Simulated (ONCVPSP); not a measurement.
**An ONCV potential for Co, from input to tests**

Do these settings give a usable potential? It is generated, then checked for transferability, scattering, ghosts and hardness.

The numbers are computed with ONCVPSP 4.0.1.1 (patched build) (PBEsol, scalar-relativistic, spin-unpolarised reference atom).

### Step 1. The design

Typed settings, in words:

| Item | Value |
| --- | --- |
| element | cobalt (Co, Z = 27) |
| type | optimised norm-conserving Vanderbilt (ONCV) |
| frozen core | [Ne] |
| valence charge | 17 |
| reference configuration | 3s2 3p6 3d7 4s2 |
| partial waves | 3s+4s: rc 1.45 bohr, ncon 4, nbas 9, qcut 10.6 1/bohr, 3 projectors, debl 3.7 Ha; 3p: rc 1.00 bohr, ncon 5, nbas 9, qcut 14.9 1/bohr, 2 projectors, debl 2.7 Ha; 3d: rc 0.95 bohr, ncon 4, nbas 9, qcut 18.1 1/bohr, 1 projector; f scattering state at 0.31 Ha: rc 1.50 bohr, ncon 5, nbas 10, qcut 6.5 1/bohr, 2 projectors, debl 3.7 Ha |
| local potential | polynomial inside 0.85 bohr (lpopt 4, dvloc0 0 Ha) |
| core correction | polynomial model core, fcfact 0.7 |

The outer shells as boxes (Hund's rule for the drawing; the calculation is spin-unpolarised):

```
[Ne] core
3s [↑↓]
3p [↑↓][↑↓][↑↓]
3d [↑↓][↑↓][↑ ][↑ ][↑ ]
4s [↑↓]
```

An earlier all-electron run gives the scale for the radii.

All-electron outer shells of the reference configuration (PBEsol, scalar-relativistic, ld1.x):

```json
{"shell": "2p", "level (eV)": "-769.45", "outermost node (bohr)": "–", "outermost maximum (bohr)": "0.17"}
{"shell": "3s", "level (eV)": "-102.14", "outermost node (bohr)": "0.31", "outermost maximum (bohr)": "0.66"}
{"shell": "3p", "level (eV)": "-65.51", "outermost node (bohr)": "0.28", "outermost maximum (bohr)": "0.68"}
{"shell": "3d", "level (eV)": "-8.23", "outermost node (bohr)": "–", "outermost maximum (bohr)": "0.66"}
{"shell": "4s", "level (eV)": "-5.49", "outermost node (bohr)": "0.96", "outermost maximum (bohr)": "2.32"}
{"shell": "4p", "level (eV)": "-1.25", "outermost node (bohr)": "1.05", "outermost maximum (bohr)": "3.21"}
```

### Step 2. The generation run

Co.dat reads:

```
# ATOM AND REFERENCE CONFIGURATION
# atsym  z   nc   nv     iexc    psfile
  Co 27.00    3    4  -116133      upf
#
#   n    l    f
    1    0    2.00
    2    0    2.00
    2    1    6.00
    3    0    2.00
    3    1    6.00
    3    2    7.00
    4    0    2.00
#
# PSEUDOPOTENTIAL AND OPTIMIZATION
# lmax
    3
#
#   l,   rc,      ep,       ncon, nbas, qcut
    0    1.45    0.00    4    9   10.60
    1    1.00    0.00    5    9   14.90
    2    0.95    0.00    4    9   18.10
    3    1.50    0.31    5   10    6.50
#
# LOCAL POTENTIAL
# lloc, lpopt,  rc(5),   dvloc0
    4    4    0.85    0.00
#
# VANDERBILT-KLEINMAN-BYLANDER PROJECTORs
# l, nproj, debl
    0    3    3.70
    1    2    2.70
    2    1    3.60
    3    2    3.70
#
# MODEL CORE CHARGE
# icmod, fcfact, rcfact
    1    0.70    0.00
#
# LOG DERIVATIVE ANALYSIS
# epsh1, epsh2, depsh
   -5.00    5.00    0.04
#
# OUTPUT GRID
# rlmax, drl
    6.00    0.01
#
# TEST CONFIGURATIONS
# ncnf
    4
# nvcnf
#   n    l    f
    4
    3    0    2.00
    3    1    6.00
    3    2    7.00
    4    0    1.00
#
    4
    3    0    2.00
    3    1    6.00
    3    2    7.00
    4    0    0.00
#
    4
    3    0    2.00
    3    1    6.00
    3    2    6.00
    4    0    0.00
#
    5
    3    0    2.00
    3    1    6.00
    3    2    7.00
    4    0    0.00
    4    1    1.00
#
```

On the command line:

```
$ oncvpsp.x < Co.dat > Co.out
```

Output in Co.out (without the consistency checks and plot data):

```text
ONCVPSP  (Optimized Norm-Conservinng Vanderbilt PSeudopotential)
scalar-relativistic version 4.0.1.1, modified

#   n    l    f        energy (Ha)
    1    0    2.00    -2.7876397E+02
    2    0    2.00    -3.3003638E+01
    2    1    6.00    -2.8276911E+01
    3    0    2.00    -3.7534896E+00
    3    1    6.00    -2.4074667E+00
    3    2    7.00    -3.0244096E-01
    4    0    2.00    -2.0173199E-01

Reference configufation results
  iterations    31
  all-electron total energy (Ha)   -1.39190198D+03

Begin loop to  construct optimized pseudo wave functions
and semi-local pseudopoentials for all angular momenta

   Wellstate for l =  0  n =  6
     eigenvalue =   3.4983
     asymptotic potential =   3.9983
     half-point radius =  3.1675

Calculating optimized projector #   1

 for l=   0

    Fraction of norm inside rc  0.974125
    Optimizing pswf for qcut=  10.61 a_B^-1,  ecut=  56.29 Ha
    Residual kinetic energy error=  6.60D-09 Ha

    Energy error per electron        Cutoff
         Ha          eV             Ha
         0.01000     0.27211       15.69
         0.00100     0.02721       29.11
         0.00010     0.00272       36.78
         0.00001     0.00027       42.75

Calculating optimized projector #   2

 for l=   0

    Fraction of norm inside rc  0.061001
    Optimizing pswf for qcut=  10.61 a_B^-1,  ecut=  56.29 Ha
    Residual kinetic energy error=  1.26D-08 Ha

    Energy error per electron        Cutoff
         Ha          eV             Ha
         0.01000     0.27211        7.82
         0.00100     0.02721       24.52
         0.00010     0.00272       34.66
         0.00001     0.00027       41.96

Calculating optimized projector #   3

 for l=   0

    Fraction of norm inside rc  0.093654
    Optimizing pswf for qcut=  10.61 a_B^-1,  ecut=  56.29 Ha
    Residual kinetic energy error=  2.02D-07 Ha

    Energy error per electron        Cutoff
         Ha          eV             Ha
         0.01000     0.27211       18.33
         0.00100     0.02721       32.80
         0.00010     0.00272       41.26
         0.00001     0.00027       47.90

   Wellstate for l =  1  n =  4
     eigenvalue =   0.2925
     asymptotic potential =   0.7925
     half-point radius =  3.0556

Calculating optimized projector #   1

 for l=   1

    Fraction of norm inside rc  0.750124
    Optimizing pswf for qcut=  14.92 a_B^-1,  ecut= 111.23 Ha
    Residual kinetic energy error=  1.41D-06 Ha

    Energy error per electron        Cutoff
         Ha          eV             Ha
         0.01000     0.27211       29.08
         0.00100     0.02721       69.95
         0.00010     0.00272       87.44
         0.00001     0.00027      100.17

Calculating optimized projector #   2

 for l=   1

    Fraction of norm inside rc  0.048689
    Optimizing pswf for qcut=  14.92 a_B^-1,  ecut= 111.23 Ha
    Residual kinetic energy error=  2.09D-07 Ha

    Energy error per electron        Cutoff
         Ha          eV             Ha
         0.01000     0.27211       21.69
         0.00100     0.02721       34.90
         0.00010     0.00272       74.52
         0.00001     0.00027       91.47

Calculating optimized projector #   1

 for l=   2

    Fraction of norm inside rc  0.525337
    Optimizing pswf for qcut=  18.12 a_B^-1,  ecut= 164.19 Ha
    Residual kinetic energy error=  3.89D-07 Ha

    Energy error per electron        Cutoff
         Ha          eV             Ha
         0.01000     0.27211       91.59
         0.00100     0.02721      112.22
         0.00010     0.00272      128.98
         0.00001     0.00027      142.89

   Wellstate for l =  3  n =  4
     eigenvalue =   0.3100
     asymptotic potential =   0.8100
     half-point radius =  9.7882

   Wellstate for l =  3  n =  5
     eigenvalue =   4.0100
     asymptotic potential =   4.5100
     half-point radius =  2.6429

Calculating optimized projector #   1

 for l=   3

    Fraction of norm inside rc  0.000319
    Optimizing pswf for qcut=   6.51 a_B^-1,  ecut=  21.18 Ha
    Residual kinetic energy error=  1.13D-06 Ha

    Energy error per electron        Cutoff
         Ha          eV             Ha
         0.01000     0.27211        0.84
         0.00100     0.02721        1.79
         0.00010     0.00272        5.54
         0.00001     0.00027       13.37

Calculating optimized projector #   2

 for l=   3

    Fraction of norm inside rc  0.263987
    Optimizing pswf for qcut=   6.51 a_B^-1,  ecut=  21.18 Ha
    Residual kinetic energy error=  1.89D-02 Ha

    Energy error per electron        Cutoff
         Ha          eV             Ha
         0.01000     0.27211       23.41
         0.00100     0.02721       40.87
         0.00010     0.00272       93.84
         0.00001     0.00027      190.54

Construct Vanderbilt / Kleinmman-Bylander projectors

B matrix Hermiticity error, ll=   0
   1   2    3.5210E-04
   1   3    8.1044E-04
   2   3   -1.4555E-04

  Orthonormal projector coefficients  1.4096E+01  4.0507E+00  4.4082E-01

B matrix Hermiticity error, ll=   1
   1   2    3.3564E-04

  Orthonormal projector coefficients  4.1773E+00  9.6586E-02

B matrix Hermiticity error, ll=   3
   1   2    6.4349E-06

  Orthonormal projector coefficients -1.0964E+01 -5.0365E+00

Model core correction analysis
  based on d2Exc/dn_idn_j

d2excae - all-electron derivatives

   -4.235405D-02   -3.932523D-02   -2.828201D-02   -1.464357D-03
   -3.936466D-02   -3.765280D-02   -2.753764D-02   -1.378560D-03
   -2.852206D-02   -2.778915D-02   -2.329104D-02   -1.146193D-03
   -1.771433D-03   -1.786007D-03   -1.668438D-03   -1.953690D-04

d2excps - pseudofunction derivatives with no core correction

   -4.975714D-02   -4.062017D-02   -3.172679D-02   -2.052477D-03
   -4.066005D-02   -3.951766D-02   -3.082087D-02   -1.428597D-03
   -3.196710D-02   -3.107233D-02   -2.542256D-02   -1.308241D-03
   -2.359781D-03   -1.835962D-03   -1.830548D-03   -2.330299D-04

rms 2nd derivative error    2.648424E-03

Polynomial model core charge

d2excps - pseudofunction derivatives with core correction

   -3.857119D-02   -3.754991D-02   -2.914641D-02   -1.332763D-03
   -3.758904D-02   -3.813208D-02   -2.942574D-02   -1.230480D-03
   -2.938619D-02   -2.967722D-02   -2.404954D-02   -1.146464D-03
   -1.639726D-03   -1.637840D-03   -1.668764D-03   -1.869712D-04

rms 2nd derivative error    1.372085E-03

Pseudoatom total energy -145.917384

Diagnostic tests using Vanderbilt-Kleinman-Bylander pseudopotentials
  1 or more projectors used as specified by nproj input data

   l    rcore       rmatch      e in        delta e   norm test  slope test

   0   1.4527869   1.4968967  -3.7534896   0.0000058   1.0002151   1.0001917
   0   1.4527869   1.4968967  -0.2017320   0.0000035   1.0000328   1.0000233
   0   1.4527869   1.4968967   3.4982680   0.0000778   1.0003094   1.0003094

   1   1.0025986   1.0330397  -2.4074667   0.0000196   1.0001692   1.0002281
   1   1.0025986   1.0330397   0.2925333   0.0001798   1.0003760   1.0003760

   2   0.9500474   0.9788929  -0.3024410   0.0000098   1.0000065   1.0000086

   3   1.5058780   1.5515998   0.3100000   0.0000281   1.0000416   1.0000416
   3   1.5058780   1.5515998   4.0100000   0.0000485   1.0002712   1.0002712

 Testing for bound ghosts
   n   l    E NL Schr. Eq   E Basis Diag.   E Cutoff

   1   0       -3.753484       -3.753483    213.13
   2   0       -0.201729       -0.118576    213.13

   2   1       -2.407447       -2.406717    393.18

   3   2       -0.302431       -0.269492    381.05

 Testing for highly-localized positive-energy ghosts
       l    <radius>/rc     E Basis Diag.   E Cutoff

Test configuration 0

   n   l     f        eae           eps        diff
   1   0  2.0000 -278.76397181
   2   0  2.0000  -33.00363803
   2   1  6.0000  -28.27691133
   3   0  2.0000   -3.75348965   -3.75348381    5.84D-06
   3   1  6.0000   -2.40746673   -2.40744716    1.96D-05
   3   2  7.0000   -0.30244096   -0.30243112    9.84D-06
   4   0  2.0000   -0.20173199   -0.20172851    3.48D-06

    Total energies and differences
      AE_ref= -1.39190198D+03  AE_tst= -1.39190198D+03  dif=  0.00D+00
      PS_ref= -1.45917384D+02  PS_tst= -1.45917384D+02  dif=  1.36D-12
      PSP excitation error= -1.36D-12

Test configuration 1

   n   l     f        eae           eps        diff
   1   0  2.0000 -279.09026526
   2   0  2.0000  -33.32272460
   2   1  6.0000  -28.59660549
   3   0  2.0000   -4.07783580   -4.07758517    2.51D-04
   3   1  6.0000   -2.73232393   -2.73217173    1.52D-04
   3   2  7.0000   -0.62431928   -0.62438492   -6.56D-05
   4   0  1.0000   -0.46887389   -0.46883928    3.46D-05

    Total energies and differences
      AE_ref= -1.39190198D+03  AE_tst= -1.39156955D+03  dif=  3.32D-01
      PS_ref= -1.45917384D+02  PS_tst= -1.45584936D+02  dif=  3.32D-01
      PSP excitation error= -1.71D-05

Test configuration 2

   n   l     f        eae           eps        diff
   1   0  2.0000 -279.46978424
   2   0  2.0000  -33.69111342
   2   1  6.0000  -28.96592460
   3   0  2.0000   -4.45274465   -4.45227925    4.65D-04
   3   1  6.0000   -3.10755214   -3.10723725    3.15D-04
   3   2  7.0000   -0.99352301   -0.99374024   -2.17D-04

    Total energies and differences
      AE_ref= -1.39190198D+03  AE_tst= -1.39095592D+03  dif=  9.46D-01
      PS_ref= -1.45917384D+02  PS_tst= -1.44971314D+02  dif=  9.46D-01
      PSP excitation error= -1.10D-05

Test configuration 3

   n   l     f        eae           eps        diff
   1   0  2.0000 -280.20169538
   2   0  2.0000  -34.44499710
   2   1  6.0000  -29.71778738
   3   0  2.0000   -5.16071009   -5.16392858   -3.22D-03
   3   1  6.0000   -3.80682645   -3.80747320   -6.47D-04
   3   2  6.0000   -1.65852407   -1.65885808   -3.34D-04

    Total energies and differences
      AE_ref= -1.39190198D+03  AE_tst= -1.38963893D+03  dif=  2.26D+00
      PS_ref= -1.45917384D+02  PS_tst= -1.43653951D+02  dif=  2.26D+00
      PSP excitation error= -3.77D-04

Test configuration 4

   n   l     f        eae           eps        diff
   1   0  2.0000 -279.14774825
   2   0  2.0000  -33.37681311
   2   1  6.0000  -28.65082264
   3   0  2.0000   -4.13549872   -4.13542982    6.89D-05
   3   1  6.0000   -2.78999620   -2.78985311    1.43D-04
   3   2  7.0000   -0.67931620   -0.67948099   -1.65D-04
   4   1  1.0000   -0.30269972   -0.30266517    3.46D-05

    Total energies and differences
      AE_ref= -1.39190198D+03  AE_tst= -1.39137132D+03  dif=  5.31D-01
      PS_ref= -1.45917384D+02  PS_tst= -1.45386693D+02  dif=  5.31D-01
      PSP excitation error= -2.61D-05
```

Run time: 8.7 s. Hardware: 1 thread of Intel Xeon Platinum 8259CL at 2.50GHz, shared host.

All-electron and pseudo partial waves u(r) = r·R(r), from the program's wave files:

```csv
r (bohr),3d AE,3d PS,3s AE,3s PS
0.075,0.0420,0.0131,-0.0215,0.1941
0.150,0.1905,0.0929,-0.6366,0.3843
0.225,0.3871,0.2620,-0.5514,0.5660
0.300,0.5754,0.4871,-0.0933,0.7335
0.375,0.7282,0.7056,0.4176,0.8805
0.450,0.8384,0.8659,0.8292,1.0004
0.525,0.9078,0.9510,1.0976,1.0873
0.600,0.9431,0.9768,1.2349,1.1377
0.675,0.9518,0.9689,1.2692,1.1504
0.750,0.9412,0.9467,1.2329,1.1278
0.825,0.9173,0.9182,1.1528,1.0748
0.900,0.8848,0.8848,1.0489,0.9984
0.975,0.8470,0.8470,0.9355,0.9067
1.050,0.8063,0.8063,0.8218,0.8074
1.125,0.7644,0.7644,0.7135,0.7073
1.200,0.7226,0.7226,0.6138,0.6116
1.275,0.6815,0.6815,0.5240,0.5234
1.350,0.6417,0.6417,0.4447,0.4446
1.425,0.6035,0.6035,0.3755,0.3755
1.500,0.5672,0.5672,0.3158,0.3158
1.575,0.5328,0.5328,0.2647,0.2647
1.650,0.5003,0.5003,0.2212,0.2212
1.725,0.4697,0.4697,0.1844,0.1843
1.800,0.4409,0.4409,0.1534,0.1534
1.875,0.4140,0.4140,0.1274,0.1273
1.950,0.3887,0.3887,0.1056,0.1056
```

Densities times 4π (e/bohr³); a dash where the program caps the true core:

```csv
r (bohr),pseudo valence,true core,model core
0.075,15.77,–,703.2
0.225,33.23,606.3,411.2
0.375,57.82,67.91,67.87
0.525,56.44,5.983,5.983
0.675,39.05,0.4907,0.4907
0.825,23.04,0.03963,0.03963
0.975,12.66,0.003209,0.003209
1.125,6.821,0.0002643,0.0002643
1.275,3.752,2.225e-05,2.225e-05
1.425,2.166,1.869e-06,1.869e-06
1.575,1.333,1.75e-07,1.75e-07
1.725,0.8765,0,0
1.875,0.6116,0,0
```

### Step 3. The configuration tests of the same run

Energies count from the reference configuration 3s2 3p6 3d7 4s2; the error is all-electron less pseudo.

| valence configuration | charge | ΔE all-electron (eV) | error AE − PS (meV) |
| --- | --- | --- | --- |
| 3s2 3p6 3d7 4s1 | +1 | 9.046 | -0.5 |
| 3s2 3p6 3d7 4s0 | +2 | 25.744 | -0.3 |
| 3s2 3p6 3d6 4s0 | +3 | 61.581 | -10 |
| 3s2 3p6 3d7 4s0 4p1 | +1 | 14.440 | -0.7 |

### Step 4. Does it scatter like the atom?

Taken from the files of the generation run. The phase is arctan(r·R′/R) of the radial function R, unwrapped, with energies in Ha. A pole is an energy at which the radial function vanishes at the test radius. The pseudo phase is shifted by a multiple of π to meet the all-electron one at the reference energy. Levels narrower than the energy grid can be missing from the poles. The last column is the largest difference on the grid between −0.5 and +0.5 Ha.

| channel | radius (bohr) | reference (Ha) | poles AE | poles PS | window around the reference with phases within 0.05 rad (Ha) | largest difference near zero (rad) |
| --- | --- | --- | --- | --- | --- | --- |
| s | 1.47 | -0.20 | -3.46 | -3.46 | the whole range | 0.000 |
| p | 1.01 | -2.41 | 0.36 | 0.36 | the whole range | 0.000 |
| d | 0.96 | -0.30 | 2.68 | 2.77 | the whole range | 0.001 |
| f | 1.52 | 0.31 | none | none | the whole range | 0.000 |

Phases (rad) along the scan:

```csv
E (Ha),d AE,d PS,f AE,f PS
-4.96,1.001,1.005,1.352,1.352
-4.48,0.941,0.946,1.342,1.342
-4.00,0.864,0.869,1.331,1.331
-3.52,0.759,0.765,1.318,1.318
-3.04,0.614,0.621,1.303,1.303
-2.56,0.409,0.416,1.285,1.285
-2.08,0.127,0.133,1.264,1.264
-1.60,-0.223,-0.218,1.238,1.238
-1.12,-0.572,-0.570,1.206,1.206
-0.64,-0.856,-0.856,1.164,1.164
-0.16,-1.063,-1.062,1.109,1.109
0.32,-1.211,-1.210,1.030,1.030
0.80,-1.320,-1.318,0.913,0.913
1.28,-1.403,-1.400,0.723,0.723
1.76,-1.470,-1.466,0.399,0.399
2.24,-1.526,-1.520,-0.105,-0.105
2.72,-1.575,-1.566,-0.626,-0.626
3.20,-1.619,-1.608,-0.974,-0.974
3.68,-1.660,-1.646,-1.179,-1.179
4.16,-1.701,-1.682,-1.307,-1.307
4.64,-1.742,-1.718,-1.394,-1.394
```

### Step 5. Convergence and ghost test

From the same output: the cutoffs (Ha) at which the residual kinetic energy of the hardest occupied pseudo-wave falls to 1 and 0.1 mHa per electron are 112 Ha and 129 Ha.

The program's own ghost test: no bound ghost flagged; no localised positive-energy state flagged.

Cutoff (Ha) at which the first wave of each channel reaches a given error (Ha per electron):

```csv
error,s,p,d,f
1.0e-02,15.7,29.1,91.6,0.8
3.2e-03,24.3,57.5,102.1,1.1
1.0e-03,29.1,69.9,112.2,1.8
3.2e-04,33.3,79.5,121.0,3.0
1.0e-04,36.8,87.4,129.0,5.5
3.2e-05,40.0,94.2,136.9,9.2
1.0e-05,42.8,100.2,142.9,13.4
```

### Step 6. Summary of results

| quantity | value |
| --- | --- |
| cutoffs for 1 and 0.1 mHa per electron, occupied waves | 112 Ha and 129 Ha |
| bound ghosts | none found |
| GHOST(+) flags | none at low energy |
| largest test error (AE − PS) | -10 meV, for 3s2 3p6 3d6 4s0 |
| largest phase difference near zero energy, channels read | 0.001 rad |
| rms error of d²Exc/dn², without and with the model core | 2.65 and 1.37 mHa |

By total energies transferability is good: the largest error is 10 meV on 61.6 eV, for 3s2 3p6 3d6 4s0. It counts as very hard, with 112 Ha needed at the looser tolerance. At the looser tolerance the 3d wave is the slowest; 3p needs 70 Ha. The program's ghost test flags no bound state. Near zero energy the phases of the channels with partial waves agree within 0.001 rad. These are tests on the free atom; a crystal test is still owed.
